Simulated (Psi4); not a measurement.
**SiNHF3 (SMILES [NH][Si](F)(F)F): U-r2SCAN/6-31G(d) (spherical functions)**

What is the vertical ionisation energy of SiNHF3 at U-r2SCAN/6-31G* (spherical functions)? 

Program for the calculation: Psi4 1.11.

4 further runs of the same task are left out: 3 that didn't finish, 1 set aside as unsound or not needed.

## Step 1: The system as given

SiNHF3 has 6 atoms, charge 0, and is taken as a doublet. As SMILES, `[NH][Si](F)(F)F`. The coordinates come from a PBE0-D4/def2-TZVP relaxation.

Bond lengths: N1–Si2 1.723 Å, Si2–F3 1.568 Å, Si2–F4 1.573 Å, Si2–F5 1.573 Å, N1–H6 1.021 Å. Angles: N1–Si2–F3 109.4°, N1–Si2–F4 111.5°, N1–Si2–F5 111.4°, F3–Si2–F4 107.8°, F3–Si2–F5 107.8°, F4–Si2–F5 108.9°, Si2–N1–H6 114.3°.

## Step 2: The energy at U-r2SCAN/6-31G(d) (spherical functions)

f3hnsi.xyz reads:

```xyz
6
F3HNSi
N     -0.974500     0.604600     0.713900
Si     0.193600    -0.089600    -0.346100
F     -0.087100     0.387600    -1.812600
F      0.123100    -1.661400    -0.330200
F      1.652300     0.359600     0.035600
H     -0.865300     0.335400     1.693200
```

run.py reads:

```python
import psi4

psi4.set_memory(2200000000)
psi4.set_num_threads(1)
psi4.set_output_file('psi4.out', False)

with open('f3hnsi.xyz') as f:
    atoms = ''.join(f.readlines()[2:])
molecule = psi4.geometry('0 2\n' + atoms + 'symmetry c1\nno_reorient\nno_com')

options = {'basis': '6-31G*', 'reference': 'uks', 'puream': True, 'e_convergence': 1e-09, 'd_convergence': 1e-08, 'scf_type': 'pk', 'dft_radial_points': 99, 'dft_spherical_points': 590, 'maxiter': 100}
psi4.set_options(options)

result, w = psi4.energy("r2scan", return_wfn=True)
psi4.oeprop(w, "LOWDIN_CHARGES", "MAYER_INDICES", "DIPOLE")
print(f'r2scan energy: {result:.10f} Eh')
```

Started as:

```console
$ python run.py
```

psi4.out:

```text
[...]
  Running in c1 symmetry.
[...]
  Nuclear repulsion =  256.064953319374581
[...]
  Multiplicity = 2
[...]
  Nalpha       = 25
  Nbeta        = 24
[...]
    Number of basis functions: 76
[...]
   @UKS iter   1:  -644.13951186342706   -4.28548e-01   9.02896e-03 ADIIS/DIIS
[...]
   @UKS iter  12:  -644.31337430266501   -2.04636e-12   6.32668e-09 DIIS
[...]
   @S^2 Observed:                7.539736275E-01
[...]
    Orbital Energies [Eh]
    ---------------------
    Alpha Occupied:
       1A    -65.950506     2A    -24.521587     3A    -24.521507
       4A    -24.515120     5A    -14.229383     6A     -5.317086
       7A     -3.660348     8A     -3.660057     9A     -3.657385
      10A     -1.193283    11A     -1.168197    12A     -1.164011
      13A     -0.848437    14A     -0.548454    15A     -0.483045
      16A     -0.480496    17A     -0.469175    18A     -0.423828
      19A     -0.422184    20A     -0.417467    21A     -0.405897
      22A     -0.393144    23A     -0.381852    24A     -0.329976
      25A     -0.301723
    Alpha Virtual:
[...]
  @UKS Final Energy:  -644.31337430266501
   => Energetics <=
    Nuclear Repulsion Energy =            256.0649533193745810
    One-Electron Energy =               -1403.9752234351774405
    Two-Electron Energy =                 563.2436311997360008
    DFT Exchange-Correlation Energy =     -59.6467353865981167
    Empirical Dispersion Energy =           0.0000000000000000
    VV10 Nonlocal Energy =                  0.0000000000000000
    Total Energy =                       -644.3133743026650109
[...]
 Multipole Moments:
 ------------------------------------------------------------------------------------
     Multipole            Electronic (a.u.)      Nuclear  (a.u.)        Total (a.u.)
 ------------------------------------------------------------------------------------
 L = 1.  Multiply by 2.5417464519 to convert [e a0] to [Debye]
 Dipole X            :        -19.3005761           19.3097885            0.0092123
 Dipole Y            :          9.1435302           -9.2872480           -0.1437178
 Dipole Z            :         33.0726551          -32.3515444            0.7211108
 Magnitude           :                                                    0.7353506
[...]
```

The script printed:

```text
r2scan energy: -644.3133743027 Eh
```

It took 53 s on 1 thread of Intel Xeon Platinum 8259CL at 2.50GHz (Skylake/Cascade Lake), shared host; peak memory 1 GiB.

## Step 3: The singlet cation: energy and gradient at r2SCAN/6-31G(d) (spherical functions)

f3hnsi.py reads:

```python
import psi4

psi4.set_memory(2200000000)
psi4.set_num_threads(1)
psi4.set_output_file('f3hnsi.out', False)

geom = psi4.geometry("""
1 1
N
Si 1 1.72336
F 2 1.567525 1 109.35567
F 2 1.573461 3 107.79054 1 121.3266
F 2 1.573303 3 107.8234 4 117.44712
H 1 1.02148 2 114.2715 3 179.52235
units angstrom
symmetry c1
""")

options = {'basis': '6-31G*', 'puream': True, 'e_convergence': 1e-09, 'd_convergence': 1e-08, 'scf_type': 'pk', 'dft_radial_points': 99, 'dft_spherical_points': 590}
psi4.set_options(options)

E, wfn = psi4.gradient('r2scan', return_wfn=True)
psi4.oeprop(wfn, 'WIBERG_LOWDIN_INDICES', 'QUADRUPOLE', 'DIPOLE', title='R2SCAN')
print('gradient / Eh bohr^-1')
print(E.np.round(6))
print(f'energy = {wfn.energy():.10f} Eh')
for k, v in sorted(psi4.core.scalar_variables().items()):
    print(f'{k:45s} {v:18.10f}')
```

Started as:

```console
$ python f3hnsi.py
```

f3hnsi.out:

```text
[...]
  Running in c1 symmetry.
[...]
  Nuclear repulsion =  256.064937016476563
[...]
  Multiplicity = 1
[...]
  Nalpha       = 24
  Nbeta        = 24
[...]
    Number of basis functions: 76
[...]
   @RKS iter   1:  -643.72505326805697   -1.40895e-02   7.13340e-03 DIIS/ADIIS
[...]
   @RKS iter  14:  -643.83451279015480   -3.86535e-12   3.07125e-09 DIIS
[...]
    Orbital Energies [Eh]
    ---------------------
    Doubly Occupied:
       1A    -66.226489     2A    -24.790460     3A    -24.789876
       4A    -24.761880     5A    -14.624395     6A     -5.592477
       7A     -3.935110     8A     -3.934981     9A     -3.934103
      10A     -1.447868    11A     -1.425471    12A     -1.406486
      13A     -1.170700    14A     -0.828142    15A     -0.762839
      16A     -0.731774    17A     -0.717245    18A     -0.686148
      19A     -0.670141    20A     -0.667757    21A     -0.658251
      22A     -0.637358    23A     -0.625060    24A     -0.619975
[...]
  @RKS Final Energy:  -643.83451279015480
   => Energetics <=
    Nuclear Repulsion Energy =            256.0649370164765628
    One-Electron Energy =               -1390.4914680180986579
    Two-Electron Energy =                 549.7633553553896490
    DFT Exchange-Correlation Energy =     -59.1713371439223579
    Empirical Dispersion Energy =           0.0000000000000000
    VV10 Nonlocal Energy =                  0.0000000000000000
    Total Energy =                       -643.8345127901548040
[...]
  -Total Gradient:
     Atom            X                  Y                   Z
    ------   -----------------  -----------------  -----------------
       1       -0.000203108087     0.003751141958     0.023199537714
       2        0.000189305253     0.016796393707    -0.074354842960
       3        0.000025473923     0.005151171563     0.008494839432
       4        0.008190697429    -0.005664493582     0.014153762975
       5       -0.008308864086    -0.005725039566     0.014201199720
       6        0.000161828381    -0.014612548958     0.014087004646
[...]
 Multipole Moments:
 ------------------------------------------------------------------------------------
     Multipole            Electronic (a.u.)      Nuclear  (a.u.)        Total (a.u.)
 ------------------------------------------------------------------------------------
 L = 1.  Multiply by 2.5417464519 to convert [e a0] to [Debye]
 Dipole X            :          0.0037907           -0.0080098           -0.0042191
 Dipole Y            :         -0.0554705            0.9231048            0.8676343
 Dipole Z            :          1.5181920           -3.4766614           -1.9584694
 Magnitude           :                                                    2.1420573
 L = 2.  Multiply by 1.3450342976 to convert [e a0^2] to [Debye ang]
 Quadrupole XX       :       -126.5298810          105.3650256          -21.1648553
 Quadrupole XY       :          0.0060573           -0.0053027            0.0007546
[...]
```

On the terminal:

```text
gradient / Eh bohr^-1
[[-2.0300e-04  3.7510e-03  2.3200e-02]
 [ 1.8900e-04  1.6796e-02 -7.4355e-02]
 [ 2.5000e-05  5.1510e-03  8.4950e-03]
 [ 8.1910e-03 -5.6640e-03  1.4154e-02]
 [-8.3090e-03 -5.7250e-03  1.4201e-02]
 [ 1.6200e-04 -1.4613e-02  1.4087e-02]]
energy = -643.8345127902 Eh
CURRENT ENERGY                                   -643.8345127902
CURRENT REFERENCE ENERGY                         -643.8345127902
DD SOLVATION ENERGY                                 0.0000000000
DFT FUNCTIONAL TOTAL ENERGY                      -643.8345127902
DFT TOTAL ENERGY                                 -643.8345127902
DFT VV10 ENERGY                                     0.0000000000
DFT XC ENERGY                                     -59.1713371439
GRID ELECTRONS ALPHA                               23.9999991654
GRID ELECTRONS BETA                                23.9999991654
GRID ELECTRONS TOTAL                               47.9999983308
NUCLEAR REPULSION ENERGY                          256.0649370165
ONE-ELECTRON ENERGY                             -1390.4914680181
PCM POLARIZATION ENERGY                             0.0000000000
PE ENERGY                                           0.0000000000
SCF ITERATION ENERGY                             -643.8345127902
SCF ITERATIONS                                     14.0000000000
SCF TOTAL ENERGY                                 -643.8345127902
TWO-ELECTRON ENERGY                               549.7633553554
XC GRID RADIAL POINTS                              99.0000000000
XC GRID SPHERICAL POINTS                          590.0000000000
XC GRID TOTAL POINTS                           336244.0000000000
```

Run time: 46 s. Hardware: 1 thread of Intel Xeon Platinum 8259CL at 2.50GHz (Skylake/Cascade Lake), shared host; peak memory 1 GiB.

## Step 4: Summary of results

Level: U-r2SCAN/6-31G* (spherical functions).

| quantity | value |
| --- | --- |
| doublet SiNHF3: total energy | -644.31337 Eh |
| doublet SiNHF3: dipole moment | 1.87 D |
| doublet SiNHF3: HOMO energy (highest over α and β) | -7.63 eV |
| doublet SiNHF3: LUMO energy (lowest over α and β) | -5.01 eV |
| doublet SiNHF3: ⟨S²⟩ | 0.754 |
| singlet cation: total energy | -643.83451 Eh |
| singlet cation: HOMO energy | -16.87 eV |
| singlet cation: LUMO energy | -16.35 eV |
| singlet cation: HOMO–LUMO gap | 0.52 eV |
| singlet cation: largest force on an atom | 3.920 eV/Å |
| vertical ionisation energy (to the singlet cation) | 13.030 eV |

The vertical ionisation energy comes to 13.03 eV (1257 kJ/mol). Only the singlet of the ionised species was computed; a triplet could lie lower.
